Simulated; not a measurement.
# ZnCdO2 (ordered alloy on rocksalt lattice): Wannier functions and tight-binding models, part 2 of 4

Where do the localised orbitals of ZnCdO2 (ordered alloy on rocksalt lattice) sit, how far are they spread, and how do the settings change that? Plan: PBE, anion s p, 6×6×4; PBE, anion s p, 4×4×4; PBE, anion s p, 8×8×6; PBE, anion p, 6×6×4; PBE, metal d and anion p, 6×6×4; PBE, metal d and anion p, disentangled, 6×6×4; PBE, metal d, 6×6×4; r2SCAN, anion s p, 6×6×4; r2SCAN, metal d, 6×6×4; r2SCAN, metal d and anion p, disentangled, 6×6×4; HSE06, anion s p, 6×6×4; HSE06, anion p, 6×6×4 (level, trial orbitals, Wannier mesh).

Plane waves, PAW.

## (5) PBE, anion p, 6×6×4

The input, input.yaml:

```yaml
crystal:
  lattice:
    - [3.2014430194, 0.0, 0.0]
    - [0.0, 3.2014430194, 0.0]
    - [0.0, 0.0, 4.5150801529]
  atoms:
    - { symbol: Cd, position: [0.0, 0.0, 0.0] }
    - { symbol: O, position: [0.0, 0.0, 0.5] }
    - { symbol: Zn, position: [0.5, 0.5, 0.5] }
    - { symbol: O, position: [0.5, 0.5, 0.0] }
kpoints:
  mp_grid: { grid: [6, 6, 4] }
  band_path:
    path:
      - [[0.0, 0.0, 0.0], [2.221380266639e-50, 0.5, 0.0], [0.5, 0.5, 0.0], [0.0, 0.0, 0.0], [0.0, 0.0, 0.5], [2.221380266639e-50, 0.5, 0.5], [0.5, 0.5, 0.5], [0.0, 0.0, 0.5]]
      - [[2.221380266639e-50, 0.5, 0.0], [2.221380266639e-50, 0.5, 0.5]]
      - [[0.5, 0.5, 0.0], [0.5, 0.5, 0.5]]
    npoints: 10
hamiltonian:
  xc: pbe
scf:
  occupations: { method: fermi_dirac, width: 0.02 }
  n_extra_bands: 6
output:
  forces: false
  stress: false
  eigenvalues: true
  wannier:
    kmesh: [6, 6, 4]
    projections: [{ species: O, l: p, shell: 2 }]
    minimise: true
    write_hr: true
    conv_tol: 1.0e-08
    max_iter: 3000
  write_density: true
  write_potential: true
  elf: true
  volumetric_format: npy
```

Launch:

```
$ dft run input.yaml --threads 4 --pin off --max-ram 3686MiB --backend cpu --events-out ev --progress --plain --runs-dir out
```

What it wrote:

```text
Warning: RAYON_NUM_THREADS=4 ignored (pool sized by the plan → 4); use --threads N
scf.n_extra_bands = 6 over 22 filled bands (N_el = 44.0): the run solves 28 bands
Engine: dft, aarch64-unknown-linux-gnu
Pseudopotentials: kind: paw
Pseudopotential: Cd, paw, valence charge 20, recommended cutoff 420 eV (normal), Cd.paw
Pseudopotential: O, paw, valence charge 6, recommended cutoff 420 eV (normal), O.paw
Pseudopotential: Zn, paw, valence charge 12, recommended cutoff 420 eV (normal), Zn.paw
Functional definition: PBE
  parameter kappa = 0.804
  parameter beta = 0.06672455060314922
  exchange = pbe_x(kappa = kappa, mu = beta*pi^2/3)
  correlation = pbe_c(beta = beta)
Crystal: 4 atoms, lattice volume = 46.276 Å³
Basis set: ecut = 420 eV, 911 PW (Γ)
Bands: 28, of which v1, the nominal top of the filled ones, is band 22 counted from 1 (21 counted from 0)
Symmetry: 16 space group operations
Space group: P4/mmm (ITA 123), of the structure as read, at distance tolerance 3.6e-5 Å
k-points: 30 of 144
Non-local potential: Cd, projectors of the file, l = 0: 3, l = 1: 2, l = 2: 2, l = 3: 1
Non-local potential: O, projectors of the file, l = 0: 2, l = 1: 2, l = 2: 1
Non-local potential: Zn, projectors of the file, l = 0: 2, l = 1: 2, l = 2: 3, l = 3: 1
PAW form: soft (Blöchl's): semilocal exchange-correlation on the pseudo side does not see the compensation charge
PAW one-centre angular grid: Cd, 590 points (default); XC on 64 Gauss nodes
PAW one-centre angular grid: O, 110 points (default); XC on 64 Gauss nodes
PAW one-centre angular grid: Zn, 590 points (default); XC on 64 Gauss nodes
Initial density: superposition of atomic densities (neutral atoms: chi_scale 0, normalization atom), corrected by the library's trained network
Initial wavefunctions: pseudopotential atomic-orbital guess
Functional: x = pbe(κ = 0.804, μ = 0.2195149727645171), c = pbe(β = 0.06672455060314922)
SCF iter   1: F=—  HF=-12707.553732 eV  |F-HF|=—  |Δ(HF+E_count)|=         —  Δρ=1.76e-3  dr2=7.70e-4  ethr=1.77e-3  ⟨swp⟩=5.1  Hψ=3340  notcnv=0
preconditioner: auto → none  [insulator: Δε(μ)=1.055 eV  Ē_g=14.202 eV  σ=0.020 eV  W_gap=0.68  n_scr=14 (ndim 8)  ℏωp=32.8 eV  f_vac=0.000  D(μ)=0.54/eV (n_scr^D=2)  ε∞_Penn≈6.3]
SCF iter   2: F=—  HF=-12707.555019 eV  |F-HF|=—  |Δ(HF+E_count)|=   1.29e-3  Δρ=6.12e-4  dr2=8.30e-5  ethr=1.75e-6  ⟨swp⟩=2.1  Hψ=1728  notcnv=0  defer=17
SCF iter   3: F=—  HF=-12707.555073 eV  |F-HF|=—  |Δ(HF+E_count)|=   5.34e-5  Δρ=3.94e-4  dr2=2.81e-5  ethr=1.89e-7  ⟨swp⟩=2.0  Hψ=1206  notcnv=0  defer=17
SCF iter   4: F=—  HF=-12707.555075 eV  |F-HF|=—  |Δ(HF+E_count)|=   2.19e-6  Δρ=5.77e-5  dr2=7.00e-7  ethr=6.38e-8  ⟨swp⟩=2.0  Hψ=1114  notcnv=0  defer=17
iter 5 did not close the SCF: its close was put off for the readings that it lacked (scf_convergence_deferred on its scf_iter line)
SCF iter   5: F=-12707.555076 eV  HF=-12707.555076 eV  |F-HF|=8.90e-9  |Δ(HF+E_count)|=   6.24e-7  Δρ=1.65e-5  dr2=6.56e-8  ethr=1.59e-9  ⟨swp⟩=2.0  Hψ=1283  notcnv=0  defer=17
SCF iter   6: F=-12707.555076 eV  HF=-12707.555076 eV  |F-HF|=3.28e-9  |Δ(HF+E_count)|=   5.28e-9  Δρ=4.42e-6  dr2=4.74e-9  ethr=1.49e-10  ⟨swp⟩=4.0  Hψ=2713  notcnv=0
SCF 1 converged in 6 iterations: F = -12707.555076 eV  dr2 = 4.74e-9
NSCF: frozen V_eff on 93 k-points
NSCF: frozen V_eff on 34 k-points
the Wannier pass solved 34 of the 144 points of its mesh, and has the states at the others by symmetry: states obtained by the crystal's operations at points that were solved too leave a residual of 4.26e-13 eV (read by the count's bands and the next), within 6.67e-6 eV
SCF converged after 6 iterations
Free energy (F): -12707.555076 eV
Harris-Foulkes:  -12707.555076 eV  (|F-HF|=3.28e-9)
Internal energy: -12707.554350 eV  (E = F + TS)
E sigma→0 (E₀):  -12707.554713 eV
Entropy (-TS):   -0.000726 eV (-0.182 meV/atom)
Fermi energy:    11.725495 eV
--- Per-component energies (eV) ---
  E_band       = -282.096975
  E_kinetic    = 986.360207
  E_local      = -4878.102812  (includes V_loc(G=0)·N_el)
  E_nonlocal   = 753.149922
  E_hartree    = 2169.729938
  E_xc         = -460.104605
  E_vxc        = -460.372136  (∫ρ·V_xc dr)
  E_paw        = -6235.582651  (= ΣΔE_a)
  E_vpaw       = -1022.593839  (= ΣTr[D̂ρ^β])
  E_aug_tail   = 0.004395  (compensation charges beyond the density's cutoff)
  E_ewald      = -5043.008743
  E_smearing   = -0.000726  (= −TS)
  E_closure    = -0.000000  (closes the sum)
  Σ components = -12707.555076   (vs F -12707.555076, Δ=0.00e0)
--- Band table (eV; the first three rows and the last of 30) ---
  k-point 0: bands = ["-88.7206", "-49.8326", "-49.8263", "-49.8263", "-6.5104", "-5.5887", "4.4893", "5.1976", "5.1976", "5.3697", "5.5941", "5.9127", "6.2507", "6.2811", "6.2811", "6.4825", "6.5170", "8.7839", "8.7839", "9.8999", "9.9164", "9.9164", "11.2032", "15.3005", "20.5901", "22.3761", "24.9895", "24.9895"]
  k-point 1: bands = ["-88.7206", "-49.8327", "-49.8263", "-49.8263", "-6.3433", "-5.6799", "4.5050", "4.7566", "5.1620", "5.1620", "5.3766", "5.7440", "5.8960", "6.1867", "6.1867", "6.2432", "7.6915", "9.0421", "9.0650", "9.0650", "9.8506", "9.8506", "13.0089", "15.8102", "20.5162", "22.5371", "24.8877", "24.8877"]
  k-point 2: bands = ["-88.7206", "-49.8327", "-49.8263", "-49.8263", "-6.0141", "-5.9328", "4.2089", "4.5211", "5.1259", "5.1259", "5.3836", "5.4157", "5.8788", "6.1059", "6.1059", "6.2355", "8.0982", "8.7712", "9.4947", "9.4947", "9.6238", "9.6238", "14.8073", "15.7857", "21.8305", "22.6669", "22.7718", "24.7387"]
  k-point 29: bands = ["-88.7193", "-49.8399", "-49.8399", "-49.8306", "-5.6012", "-5.3713", "4.4383", "4.5608", "4.5608", "5.6284", "5.7274", "5.7631", "5.7631", "6.0464", "6.3808", "6.4833", "8.0216", "8.0216", "8.1314", "8.1314", "8.8468", "9.6943", "16.5562", "18.5646", "20.7159", "20.7159", "20.7528", "20.7528"]
Wannier search: line search 1 of at most 3000: gauge-dependent spread (as the search counts it) 0.2085944 Å², largest recent change 9.9e-3 Å² and fall left 4.7e-6 Å² against conv_tol 1.0e-8 Å², 0 stops escaped
```

It took 2.3 s on 4 threads of Arm Neoverse V1, shared host; peak memory 0.36 GiB.

wannier.win names the bands that the functions span: combinations of 7-22 (counted from 1; 22 are filled by count, though the bands overlap). Combinations are drawn from entangled bands, so such a model needn't follow any one band.

The head of wannier.spreads.toml:

```toml
omega_i_ang2 = 12.413701739521692
omega_d_ang2 = 0.0000000000000000000000019400048136633973
omega_od_ang2 = 0.2085873641175477
omega_total_ang2 = 12.62228910363924
least_projectability = 0.6598005487838229
b_vectors_match_mmn = true
n_iter = 7
converged = true
rejected_fitted_steps = 0
```

The functions (centres in Å, on-site energies from the highest level of the last filled band):

```
n      x      y      z  spread (Å²)  on-site (eV)  nearest atoms  distance (Å)
1  0.000  0.000  2.258        2.072        -2.481             O2          0.00
2  0.000  0.000  2.258        2.090        -2.799             O2          0.00
3  0.000  0.000  2.258        2.090        -2.799             O2          0.00
4  1.601  1.601  0.000        2.126        -2.719             O4          0.00
5  1.601  1.601  0.000        2.123        -2.386             O4          0.00
6  1.601  1.601  0.000        2.123        -2.386             O4          0.00
```

The largest hoppings ⟨m, 0|H|n, R⟩, one of each Hermitian pair (signs follow the phases of the functions):

```
m  n       R  distance (Å)  t (eV)
6  6   0 1 0          3.20   0.566
5  5   1 0 0          3.20   0.566
3  3   0 1 0          3.20   0.554
2  2   1 0 0          3.20   0.554
6  1   0 1 0          3.20   0.302
6  1  1 0 -1          3.20   0.302
5  1   1 0 0          3.20   0.302
5  1  0 1 -1          3.20   0.302
```

Interpolated bands at the corners of the path, eV from the highest level of the last filled band:

```
point     e1     e2     e3     e4     e5     e6
    Γ  -5.20  -2.93  -2.93  -1.81  -1.80  -1.80
    X  -4.59  -3.61  -2.85  -2.57  -1.05  -0.12
    M  -5.20  -5.20  -2.98  -2.91  -2.91  -2.89
    Γ  -5.20  -2.93  -2.93  -1.81  -1.80  -1.80
    Z  -3.85  -3.18  -2.22  -2.22  -2.09  -2.09
    R  -4.68  -4.50  -0.89  -0.86  -0.05  -0.05
    A  -3.70  -3.70  -3.59  -3.59  -2.90  -2.05
    Z  -3.85  -3.18  -2.22  -2.22  -2.09  -2.09
    X  -4.59  -3.61  -2.85  -2.57  -1.05  -0.12
    R  -4.68  -4.50  -0.89  -0.86  -0.05  -0.05
    M  -5.20  -5.20  -2.98  -2.91  -2.91  -2.89
    A  -3.70  -3.70  -3.59  -3.59  -2.90  -2.05
```

Along the path each interpolated band stays within 0.47, 0.24, 0.09, 0.10, 0.05, 0.07 eV of the nearest computed level, from the lowest band up.

## (6) PBE, metal d and anion p, 6×6×4

input.yaml, as its differences from that of step 5:

```diff
@@ -29,3 +29,6 @@
     kmesh: [6, 6, 4]
-    projections: [{ species: O, l: p, shell: 2 }]
+    projections:
+      - { species: Cd, l: d, shell: 4 }
+      - { species: Zn, l: d, shell: 3 }
+      - { species: O, l: p, shell: 2 }
     minimise: true
@@ -34,5 +37 @@
     max_iter: 3000
-  write_density: true
-  write_potential: true
-  elf: true
-  volumetric_format: npy
```

Launch:

```
$ dft run input.yaml --threads 4 --pin off --max-ram 3686MiB --backend cpu --events-out ev --progress --plain --runs-dir out
```

What it wrote:

```text
Warning: RAYON_NUM_THREADS=4 ignored (pool sized by the plan → 4); use --threads N
scf.n_extra_bands = 6 over 22 filled bands (N_el = 44.0): the run solves 28 bands
Engine: dft, aarch64-unknown-linux-gnu
Pseudopotentials: kind: paw
Pseudopotential: Cd, paw, valence charge 20, recommended cutoff 420 eV (normal), Cd.paw
Pseudopotential: O, paw, valence charge 6, recommended cutoff 420 eV (normal), O.paw
Pseudopotential: Zn, paw, valence charge 12, recommended cutoff 420 eV (normal), Zn.paw
Functional definition: PBE
  parameter kappa = 0.804
  parameter beta = 0.06672455060314922
  exchange = pbe_x(kappa = kappa, mu = beta*pi^2/3)
  correlation = pbe_c(beta = beta)
Crystal: 4 atoms, lattice volume = 46.276 Å³
Basis set: ecut = 420 eV, 911 PW (Γ)
Bands: 28, of which v1, the nominal top of the filled ones, is band 22 counted from 1 (21 counted from 0)
Symmetry: 16 space group operations
Space group: P4/mmm (ITA 123), of the structure as read, at distance tolerance 3.6e-5 Å
k-points: 30 of 144
Non-local potential: Cd, projectors of the file, l = 0: 3, l = 1: 2, l = 2: 2, l = 3: 1
Non-local potential: O, projectors of the file, l = 0: 2, l = 1: 2, l = 2: 1
Non-local potential: Zn, projectors of the file, l = 0: 2, l = 1: 2, l = 2: 3, l = 3: 1
PAW form: soft (Blöchl's): semilocal exchange-correlation on the pseudo side does not see the compensation charge
PAW one-centre angular grid: Cd, 590 points (default); XC on 64 Gauss nodes
PAW one-centre angular grid: O, 110 points (default); XC on 64 Gauss nodes
PAW one-centre angular grid: Zn, 590 points (default); XC on 64 Gauss nodes
Initial density: superposition of atomic densities (neutral atoms: chi_scale 0, normalization atom), corrected by the library's trained network
Initial wavefunctions: pseudopotential atomic-orbital guess
Functional: x = pbe(κ = 0.804, μ = 0.2195149727645171), c = pbe(β = 0.06672455060314922)
SCF iter   1: F=—  HF=-12707.553732 eV  |F-HF|=—  |Δ(HF+E_count)|=         —  Δρ=1.76e-3  dr2=7.70e-4  ethr=1.77e-3  ⟨swp⟩=5.1  Hψ=3340  notcnv=0
preconditioner: auto → none  [insulator: Δε(μ)=1.055 eV  Ē_g=14.202 eV  σ=0.020 eV  W_gap=0.68  n_scr=14 (ndim 8)  ℏωp=32.8 eV  f_vac=0.000  D(μ)=0.54/eV (n_scr^D=2)  ε∞_Penn≈6.3]
SCF iter   2: F=—  HF=-12707.555019 eV  |F-HF|=—  |Δ(HF+E_count)|=   1.29e-3  Δρ=6.12e-4  dr2=8.30e-5  ethr=1.75e-6  ⟨swp⟩=2.1  Hψ=1728  notcnv=0  defer=17
SCF iter   3: F=—  HF=-12707.555073 eV  |F-HF|=—  |Δ(HF+E_count)|=   5.34e-5  Δρ=3.94e-4  dr2=2.81e-5  ethr=1.89e-7  ⟨swp⟩=2.0  Hψ=1206  notcnv=0  defer=17
SCF iter   4: F=—  HF=-12707.555075 eV  |F-HF|=—  |Δ(HF+E_count)|=   2.19e-6  Δρ=5.77e-5  dr2=7.00e-7  ethr=6.38e-8  ⟨swp⟩=2.0  Hψ=1114  notcnv=0  defer=17
iter 5 did not close the SCF: its close was put off for the readings that it lacked (scf_convergence_deferred on its scf_iter line)
SCF iter   5: F=-12707.555076 eV  HF=-12707.555076 eV  |F-HF|=8.90e-9  |Δ(HF+E_count)|=   6.24e-7  Δρ=1.65e-5  dr2=6.56e-8  ethr=1.59e-9  ⟨swp⟩=2.0  Hψ=1283  notcnv=0  defer=17
SCF iter   6: F=-12707.555076 eV  HF=-12707.555076 eV  |F-HF|=3.28e-9  |Δ(HF+E_count)|=   5.28e-9  Δρ=4.42e-6  dr2=4.74e-9  ethr=1.49e-10  ⟨swp⟩=4.0  Hψ=2713  notcnv=0
SCF 1 converged in 6 iterations: F = -12707.555076 eV  dr2 = 4.74e-9
NSCF: frozen V_eff on 93 k-points
NSCF: frozen V_eff on 34 k-points
the Wannier pass solved 34 of the 144 points of its mesh, and has the states at the others by symmetry: states obtained by the crystal's operations at points that were solved too leave a residual of 4.26e-13 eV (read by the count's bands and the next), within 6.67e-6 eV
SCF converged after 6 iterations
Free energy (F): -12707.555076 eV
Harris-Foulkes:  -12707.555076 eV  (|F-HF|=3.28e-9)
Internal energy: -12707.554350 eV  (E = F + TS)
E sigma→0 (E₀):  -12707.554713 eV
Entropy (-TS):   -0.000726 eV (-0.182 meV/atom)
Fermi energy:    11.725495 eV
--- Per-component energies (eV) ---
  E_band       = -282.096975
  E_kinetic    = 986.360207
  E_local      = -4878.102812  (includes V_loc(G=0)·N_el)
  E_nonlocal   = 753.149922
  E_hartree    = 2169.729938
  E_xc         = -460.104605
  E_vxc        = -460.372136  (∫ρ·V_xc dr)
  E_paw        = -6235.582651  (= ΣΔE_a)
  E_vpaw       = -1022.593839  (= ΣTr[D̂ρ^β])
  E_aug_tail   = 0.004395  (compensation charges beyond the density's cutoff)
  E_ewald      = -5043.008743
  E_smearing   = -0.000726  (= −TS)
  E_closure    = -0.000000  (closes the sum)
  Σ components = -12707.555076   (vs F -12707.555076, Δ=0.00e0)
--- Band table (eV; the first three rows and the last of 30) ---
  k-point 0: bands = ["-88.7206", "-49.8326", "-49.8263", "-49.8263", "-6.5104", "-5.5887", "4.4893", "5.1976", "5.1976", "5.3697", "5.5941", "5.9127", "6.2507", "6.2811", "6.2811", "6.4825", "6.5170", "8.7839", "8.7839", "9.8999", "9.9164", "9.9164", "11.2032", "15.3005", "20.5901", "22.3761", "24.9895", "24.9895"]
  k-point 1: bands = ["-88.7206", "-49.8327", "-49.8263", "-49.8263", "-6.3433", "-5.6799", "4.5050", "4.7566", "5.1620", "5.1620", "5.3766", "5.7440", "5.8960", "6.1867", "6.1867", "6.2432", "7.6915", "9.0421", "9.0650", "9.0650", "9.8506", "9.8506", "13.0089", "15.8102", "20.5162", "22.5371", "24.8877", "24.8877"]
  k-point 2: bands = ["-88.7206", "-49.8327", "-49.8263", "-49.8263", "-6.0141", "-5.9328", "4.2089", "4.5211", "5.1259", "5.1259", "5.3836", "5.4157", "5.8788", "6.1059", "6.1059", "6.2355", "8.0982", "8.7712", "9.4947", "9.4947", "9.6238", "9.6238", "14.8073", "15.7857", "21.8305", "22.6669", "22.7718", "24.7387"]
  k-point 29: bands = ["-88.7193", "-49.8399", "-49.8399", "-49.8306", "-5.6012", "-5.3713", "4.4383", "4.5608", "4.5608", "5.6284", "5.7274", "5.7631", "5.7631", "6.0464", "6.3808", "6.4833", "8.0216", "8.0216", "8.1314", "8.1314", "8.8468", "9.6943", "16.5562", "18.5646", "20.7159", "20.7159", "20.7528", "20.7528"]
Wannier search: line search 1 of at most 3000: gauge-dependent spread (as the search counts it) 0.3600943 Å², largest recent change 6.1e-2 Å² and fall left 1.6e-5 Å² against conv_tol 1.0e-8 Å², 0 stops escaped
```

It took 2.7 s on 4 threads of Arm Neoverse V1, shared host; peak memory 0.35 GiB.

wannier.win, as written (k points left out):

```
! dft wannier90 interface
! projections by site (counted from 0) and shell: 0 4D, 2 3D, 1 2P, 3 2P
! states of the run's bands (counted from 1): 7-22
! their least projectability: 0.7308
num_bands = 16
num_wann  = 16
num_iter  = 2000
conv_tol = 1e-8
conv_window = 5
guiding_centres = true
write_hr = true

begin unit_cell_cart
Ang
  3.2014430194  0.0  0.0
  0.0  3.2014430194  0.0
  0.0  0.0  4.5150801529
end unit_cell_cart

begin atoms_frac
Cd  0.0  0.0  0.0
O  0.0  0.0  0.5
Zn  0.5  0.5  0.5
O  0.5  0.5  0.0
end atoms_frac

mp_grid = 6 6 4
```

wannier.win names the bands that the functions span: 7-22 (counted from 1; 22 are filled by count, though the bands overlap).

The head of wannier.spreads.toml:

```toml
omega_i_ang2 = 11.271445381316028
omega_d_ang2 = 0.000000000000000000000004072519472898996
omega_od_ang2 = 0.36005014705958144
omega_total_ang2 = 11.63149552837561
least_projectability = 0.7307982007640446
b_vectors_match_mmn = true
n_iter = 8
converged = true
rejected_fitted_steps = 0
```

The functions (centres in Å, on-site energies from the highest level of the last filled band):

```
 n      x      y      z  spread (Å²)  on-site (eV)  nearest atoms  distance (Å)
 1  0.000  0.000  0.000        0.632        -5.917            Cd1          0.00
 2  0.000  0.000  0.000        0.575        -6.501            Cd1          0.00
 3  0.000  0.000  0.000        0.575        -6.501            Cd1          0.00
 4  0.000  0.000  0.000        0.572        -6.506            Cd1          0.00
 5  0.000  0.000  0.000        0.632        -5.937            Cd1          0.00
 6  1.601  1.601  2.258        0.344        -5.317            Zn3          0.00
 7  1.601  1.601  2.258        0.317        -5.545            Zn3          0.00
 8  1.601  1.601  2.258        0.317        -5.545            Zn3          0.00
 9  1.601  1.601  2.258        0.318        -5.542            Zn3          0.00
10  1.601  1.601  2.258        0.344        -5.326            Zn3          0.00
11  0.000  0.000  2.258        1.131        -3.358             O2          0.00
12  0.000  0.000  2.258        1.202        -3.422             O2          0.00
13  0.000  0.000  2.258        1.202        -3.422             O2          0.00
14  1.601  1.601  0.000        1.220        -3.418             O4          0.00
15  1.601  1.601  0.000        1.125        -3.307             O4          0.00
16  1.601  1.601  0.000        1.125        -3.307             O4          0.00
```

The largest hoppings ⟨m, 0|H|n, R⟩, one of each Hermitian pair (signs follow the phases of the functions):

```
 m   n      R  distance (Å)  t (eV)
 1  11  0 0 0          2.26   1.217
11   1  0 0 1          2.26  -1.217
 6  14  0 0 0          2.26  -0.747
 6  14  0 0 1          2.26   0.747
16   5  1 0 0          2.26  -0.738
16   5  0 1 0          2.26   0.738
 5  16  0 0 0          2.26   0.738
16   5  1 1 0          2.26  -0.738
```

Interpolated bands at the corners of the path, eV from the highest level of the last filled band (the lowest 8 left out):

```
point     e9    e10    e11    e12    e13    e14    e15    e16
    Γ  -5.43  -5.23  -5.20  -2.93  -2.93  -1.81  -1.80  -1.80
    X  -5.50  -5.37  -4.12  -3.46  -2.85  -2.56  -1.04  -0.11
    M  -5.27  -5.20  -5.20  -5.19  -2.98  -2.91  -2.91  -2.89
    Γ  -5.43  -5.23  -5.20  -2.93  -2.93  -1.81  -1.80  -1.80
    Z  -5.61  -5.48  -3.61  -2.94  -2.22  -2.22  -2.09  -2.09
    R  -5.52  -5.45  -4.31  -4.26  -0.88  -0.86  -0.03   0.00
    A  -5.33  -5.23  -3.69  -3.69  -3.58  -3.58  -2.87  -2.02
    Z  -5.61  -5.48  -3.61  -2.94  -2.22  -2.22  -2.09  -2.09
    X  -5.50  -5.37  -4.12  -3.46  -2.85  -2.56  -1.04  -0.11
    R  -5.52  -5.45  -4.31  -4.26  -0.88  -0.86  -0.03   0.00
    M  -5.27  -5.20  -5.20  -5.19  -2.98  -2.91  -2.91  -2.89
    A  -5.33  -5.23  -3.69  -3.69  -3.58  -3.58  -2.87  -2.02
```

Along the path each interpolated band stays within 0.00, 0.00, 0.00, 0.01, 0.01, 0.01, 0.00, 0.00, 0.00, 0.00, 0.01, 0.04 and so on, 0.12 at most for the rest, eV of the nearest computed level, from the lowest band up.

(Part 2 of 4 ends here.)
